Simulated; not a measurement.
**CH3Cl2ISi: vertical energies of changing the electron count in Python**

What does it cost to change the electron count of CH3Cl2ISi? A script is to give vertical energies of changing the electron count; the system is CH3Cl2ISi. SMILES: C[Si](Cl)(Cl)I.

Program: the Python package of the program. Level of theory: B3LYP/def2-SVPD. These are calculated values, not measurements.

### 1 The system

Bond lengths: C1–Si2 1.822 Å, Si2–Cl3 2.016 Å, Si2–Cl4 2.021 Å, Si2–I5 2.437 Å, C1–H6 1.046 Å, C1–H7 1.138 Å, C1–H8 1.091 Å. Angles: C1–Si2–Cl3 108.2°, C1–Si2–Cl4 113.0°, C1–Si2–I5 112.3°, Cl3–Si2–Cl4 103.7°, Cl3–Si2–I5 110.2°, Cl4–Si2–I5 109.0°, Si2–C1–H6 114.2°, Si2–C1–H7 108.5°, Si2–C1–H8 111.1°, H6–C1–H7 105.5°, H6–C1–H8 112.1°, H7–C1–H8 104.7°.

No structure file is read: the coordinates are typed or built in the script.

### 2 The script

Input file ip_ch3cl2isi.py:

```python
import dft

BASIS_SET = "def2-SVPD"
XC = "b3lyp"


def single_point(molecule, charge=0, unpaired=0):
    calc = molecule.calculation().basis(gaussian=BASIS_SET).functional(XC)
    if charge:
        calc = calc.charge(charge)
    if unpaired:
        calc = calc.spin("collinear", total=unpaired)
    report = calc.run().report
    if report["published_state_doubts"]:
        print("  doubts:", report["published_state_doubts"])
    return report["free_energy_ev"]

GEOMETRY = """
C    -0.67900   -0.34170    0.72060
Si    0.52820    0.15440   -0.55050
Cl    2.23030   -0.88170   -0.24160
Cl   -0.02670   -0.38000   -2.41940
I     0.98230    2.54830   -0.51160
H    -0.93820   -1.35520    0.69310
H    -1.64840    0.22530    0.53960
H    -0.35640   -0.02660    1.71400
"""

geometry = dft.Crystal.molecule()
for line in GEOMETRY.strip().splitlines():
    symbol, *xyz = line.split()
    geometry = geometry.atom(symbol, [float(v) for v in xyz])

parent = single_point(geometry, 0, 0)
cation = single_point(geometry, 1, 1)
print(f"E(N)   = {parent:.5f} eV")
print(f"E(N-1) = {cation:.5f} eV  (1 unpaired)")
print(f"vertical ionisation energy {cation - parent:.3f} eV")
```

### 3 The input behind the calls

The engine receives this input (first run):

```yaml
crystal:
  periodic: [false, false, false]
  atoms:
    - { symbol: C, position_ang: [-0.679, -0.3417, 0.7206] }
    - { symbol: Si, position_ang: [0.5282, 0.1544, -0.5505] }
    - { symbol: Cl, position_ang: [2.2303, -0.8817, -0.2416] }
    - { symbol: Cl, position_ang: [-0.0267, -0.38, -2.4194] }
    - { symbol: I, position_ang: [0.9823, 2.5483, -0.5116] }
    - { symbol: H, position_ang: [-0.9382, -1.3552, 0.6931] }
    - { symbol: H, position_ang: [-1.6484, 0.2253, 0.5396] }
    - { symbol: H, position_ang: [-0.3564, -0.0266, 1.714] }
basis:
  gaussian:
    orbitals: def2-SVPD
hamiltonian:
  xc: b3lyp
```

### 4 Running it

Command:

```sh
> python ip_ch3cl2isi.py
```

Output:

```text
E(N)   = -42106.96864 eV
E(N-1) = -42096.97351 eV  (1 unpaired)
vertical ionisation energy 9.995 eV
```

It took 55 s on 1 thread of Intel Xeon 6975P-C (Granite Rapids), shared host; peak memory 0.81 GiB.

### 5 What changed from run to run

The engine's inputs for the other runs:

Run 2, against run 1:

```diff
@@ -16,0 +17,4 @@
+magnetization:
+  spin_polarized: true
+  initial_magnetization: 1.0
+total_charge: 1.0
```

Lines on the test bed's own set-up are left out of the output.

### 6 The engine's runs

One row for each of the 2 runs:

| run | system | unpaired or total moment | energy (eV) | <S²> | SCF cycles | CPU time (s) |
| --- | --- | --- | --- | --- | --- | --- |
| 1 | CH3Cl2ISi | not set | -42106.9686 | 0.00 | 17 | 4.6 |
| 2 | CH3Cl2ISi, charge +1 | 1 | -42096.9735 | 0.75 | 82 | 50 |

Totals carry meaning only in balanced differences at one level of theory.

### 7 Results

```
                  quantity     value
vertical ionisation energy  9.995 eV
             runs compared         2
```

The ionisation energy is a difference of two total energies at the neutral geometry. At this unrelaxed geometry removing an electron costs 10.00 eV. What to keep in mind:
- The geometry is a force-field or estimated start, not a minimum of this method, and the basis set is short of its limit. All parts are taken at fixed geometry, without zero-point energy. At an unrelaxed start these energies can be a whole eV from those at the minimum, and a small affinity can change sign.
- def2 sets replace the cores of elements past krypton by effective core potentials.
- b3lyp holds the VWN-RPA fit, as in Gaussian; the form of ORCA and Turbomole is b3lyp5.
